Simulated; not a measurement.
# CsTlS2: the cost of one run

Program: an electronic-structure code. Level of theory: DFT PBE, scalar-relativistic, plane waves, PAW. These are calculated values, not measurements.

## 1. Starting point

It takes space group Pmmm (No. 47, orthorhombic). The conventional cell has a = 4.208 Å, b = 4.430 Å, c = 7.480 Å, α = 90.00°, β = 90.00°, γ = 90.00°. Around Cs (site symmetry mmm) lie 4 S at 2.80 Å. Tl (site symmetry mmm) is surrounded by 4 S at 2.91 Å. Around S (site symmetry mm2) lie 2 Cs at 2.80 Å and 2 Tl at 2.91 Å.

As a file:

```
Cs Tl S
1.0
     4.20787    0.00000    0.00000
     0.00000    4.43004    0.00000
     0.00000    0.00000    7.48016
Cs Tl S
1 1 2
Direct
  0.50000 0.50000 0.50000
  0.00000 0.00000 0.00000
  0.00000 0.50000 0.74797
  0.00000 0.50000 0.25203
```

The cell is invented: species swapped into a database cell of CuPtO2 (Pmmm, No. 47), with Cs on the Cu sites, Tl on the Pt sites and S on the O sites. Its size is a rough estimate.

## 2. A first look at the guess

File input.yaml:

```yaml
crystal:
  lattice:
    - [4.2078674, 0.0, 0.0]
    - [0.0, 4.43004495, 0.0]
    - [0.0, 0.0, 7.48016143]
  atoms:
    - { symbol: Cs, position: [0.5, 0.5, 0.5] }
    - { symbol: Tl, position: [0.0, 0.0, 0.0] }
    - { symbol: S, position: [0.0, 0.5, 0.747971] }
    - { symbol: S, position: [0.0, 0.5, 0.252029] }
basis:
  ecutwfc: 420
kpoints:
  mp_grid: { grid: [4, 4, 2] }
hamiltonian:
  xc: pbe
scf:
  occupations: { method: gaussian, width: 0.1 }
  lower_state_search: "off"
output:
  forces: true
  stress: true
  eigenvalues: true
```

Run with:

```bash
dft run input.yaml --threads 1 --pin off --max-ram 2048MiB --backend cpu --events-out ev --progress --plain --runs-dir out
```

What time and memory should one allow on 1 thread of Arm Neoverse V1, shared host?

About 4.7 s, with a peak of 0.38 GiB.
